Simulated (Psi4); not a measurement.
# InH2SO (SMILES [OH][In][SH]) at UB3LYP/def2-QZVP (density fitting, core potential, sweep point 5)

Aim: the vertical doublet–quartet gap of InH2SO at UB3LYP/def2-QZVP (density fitting, core potential, sweep point 5), from 2 runs. 

Program for the calculation: Psi4 1.11.

## 1. The structure to begin with

InH2SO: 5 atoms, total charge 0, spin state doublet. SMILES: `[OH][In][SH]`. Geometry: a GFN2-xTB relaxation, a rough one for these elements and not checked as a minimum. This is one conformer, not always the lowest.

Bond lengths: O1–In2 1.995 Å, In2–S3 2.571 Å, O1–H4 0.953 Å, S3–H5 1.323 Å. Angles: O1–In2–S3 98.9°, In2–O1–H4 135.0°, In2–S3–H5 85.5°.

## 2. A single-point energy at UB3LYP/def2-QZVP (density fitting, core potential, sweep point 5)

Contents of input.inp:

```
memory 1600 MB

molecule geom {
  0 2
  O      0.25488626     2.37736995     0.67996125
  In    -1.04292095    -0.79965651     2.24159313
  S     -0.27807320    -3.83011581    -1.47791701
  H      0.52815955     4.06083247     1.25680015
  H      0.53796723    -1.80844900    -2.70045643
  units bohr
  symmetry c1
}

set basis def2-QZVP
set reference uks
set puream true
set scf_type df
set dft_radial_points 99
set dft_spherical_points 590
set maxiter 100

e_tot = energy('b3lyp')
print_variables()
```

Command:

```bash
$ psi4 input.inp input.out -n 1
```

input.out:

```text
[...]
    !!!  WARNING: ECP capability is in beta. Please check occupations closely.  !!!
[...]
  Running in c1 symmetry.
[...]
  Nuclear repulsion =  155.516773465981373
[...]
  Multiplicity = 2
[...]
  Nalpha       = 24
  Nbeta        = 23
[...]
    Number of basis functions: 269
[...]
   @DF-UKS iter   1:  -664.41617905329224   -7.79469e-01   4.42398e-03 DIIS/ADIIS
[...]
   @DF-UKS iter  11:  -664.93831609078211   -1.78583e-07   6.29555e-07 DIIS
[...]
   @S^2 Observed:                7.559410157E-01
[...]
    Orbital Energies [Eh]
    ---------------------
    Alpha Occupied:
       1A    -88.846760     2A    -19.111122     3A     -7.927716
       4A     -5.891316     5A     -5.888509     6A     -5.882710
       7A     -4.680911     8A     -3.086248     9A     -3.082572
      10A     -3.078529    11A     -0.965462    12A     -0.778377
      13A     -0.772769    14A     -0.770748    15A     -0.769724
      16A     -0.766258    17A     -0.707243    18A     -0.485360
      19A     -0.398588    20A     -0.353088    21A     -0.321179
      22A     -0.309314    23A     -0.258086    24A     -0.237196
    Alpha Virtual:
      25A     -0.063022    26A     -0.019223    27A     -0.011660
[...]
  @DF-UKS Final Energy:  -664.93831609078211
   => Energetics <=
    Nuclear Repulsion Energy =            155.5167734659813732
    One-Electron Energy =               -1300.7771527591321501
    Two-Electron Energy =                 522.2275746896830242
    DFT Exchange-Correlation Energy =     -41.9055114873142998
    Empirical Dispersion Energy =           0.0000000000000000
    VV10 Nonlocal Energy =                  0.0000000000000000
    Total Energy =                       -664.9383160907821093
[...]
 Multipole Moments:
 ------------------------------------------------------------------------------------
     Multipole            Electronic (a.u.)      Nuclear  (a.u.)        Total (a.u.)
 ------------------------------------------------------------------------------------
 L = 1.  Multiply by 2.5417464519 to convert [e a0] to [Debye]
 Dipole X            :        -12.2389456           11.9790515           -0.2598941
 Dipole Y            :          7.6772163           -7.1928537            0.4843625
 Dipole Z            :         36.2492482          -35.2119131            1.0373351
 Magnitude           :                                                    1.1739745
[...]
```

It took 41 s on 1 thread of Intel Xeon 6975P-C (Granite Rapids), shared host; peak memory 1.3 GiB.

## 3. The quartet, same level

Contents of h2inos.in:

```
memory 1600 MB

molecule geom {
  0 4
  O      0.25488626     2.37736995     0.67996125
  In    -1.04292095    -0.79965651     2.24159313
  S     -0.27807320    -3.83011581    -1.47791701
  H      0.52815955     4.06083247     1.25680015
  H      0.53796723    -1.80844900    -2.70045643
  units au
  symmetry c1
}

set basis def2-QZVP
set reference uks
set puream true
set scf_type df
set dft_radial_points 99
set dft_spherical_points 590
set maxiter 100

e, wfn = energy('b3lyp', return_wfn=True)
```

Command:

```bash
$ psi4 -i h2inos.in -o h2inos.out -n 1
```

h2inos.out:

```text
[...]
    !!!  WARNING: ECP capability is in beta. Please check occupations closely.  !!!
[...]
  Running in c1 symmetry.
[...]
  Nuclear repulsion =  155.516773465981373
[...]
  Multiplicity = 4
[...]
  Nalpha       = 25
  Nbeta        = 22
[...]
    Number of basis functions: 269
[...]
   @DF-UKS iter   1:  -664.14276178685247   -5.06052e-01   4.56432e-03 DIIS/ADIIS
[...]
   @DF-UKS iter  14:  -664.77939122411976   -9.03578e-08   3.21085e-07 DIIS
[...]
   @S^2 Observed:                3.758234820E+00
[...]
    Orbital Energies [Eh]
    ---------------------
    Alpha Occupied:
       1A    -88.951126     2A    -19.116555     3A     -8.030372
       4A     -5.998821     5A     -5.989154     6A     -5.985909
       7A     -4.655978     8A     -3.060782     9A     -3.056121
      10A     -3.055532    11A     -0.970873    12A     -0.814442
      13A     -0.749583    14A     -0.747042    15A     -0.746579
      16A     -0.742826    17A     -0.742563    18A     -0.488785
      19A     -0.474092    20A     -0.383575    21A     -0.378545
      22A     -0.339921    23A     -0.319998    24A     -0.244691
      25A     -0.105836
    Alpha Virtual:
[...]
  @DF-UKS Final Energy:  -664.77939122411976
   => Energetics <=
    Nuclear Repulsion Energy =            155.5167734659813732
    One-Electron Energy =               -1299.5688667902072666
    Two-Electron Energy =                 521.1396808069702047
    DFT Exchange-Correlation Energy =     -41.8669787068640034
    Empirical Dispersion Energy =           0.0000000000000000
    VV10 Nonlocal Energy =                  0.0000000000000000
    Total Energy =                       -664.7793912241197631
[...]
 Multipole Moments:
 ------------------------------------------------------------------------------------
     Multipole            Electronic (a.u.)      Nuclear  (a.u.)        Total (a.u.)
 ------------------------------------------------------------------------------------
 L = 1.  Multiply by 2.5417464519 to convert [e a0] to [Debye]
 Dipole X            :        -11.8010986           11.9790515            0.1779529
 Dipole Y            :          6.7689209           -7.1928537           -0.4239329
 Dipole Z            :         34.5509498          -35.2119131           -0.6609633
 Magnitude           :                                                    0.8051452
[...]
```

It took 49 s on 1 thread of Intel Xeon 6975P-C (Granite Rapids), shared host; peak memory 1.3 GiB.

## 4. What came out

At UB3LYP/def2-QZVP (density fitting, core potential, sweep point 5):

| quantity | value |
| --- | --- |
| doublet: total energy | -664.93832 Eh |
| doublet: dipole moment | 2.98 D |
| doublet: HOMO energy (highest over α and β) | -6.45 eV |
| doublet: LUMO energy (lowest over α and β) | -4.40 eV |
| doublet: ⟨S²⟩ | 0.756 |
| quartet: total energy | -664.77939 Eh |
| quartet: dipole moment | 2.05 D |
| quartet: HOMO energy (highest over α and β) | -2.88 eV |
| quartet: ⟨S²⟩ | 3.758 |
| vertical energy of the quartet above the doublet | 4.325 eV |

What this shows: At this shape the quartet lies 4.32 eV (417 kJ/mol) above the doublet.
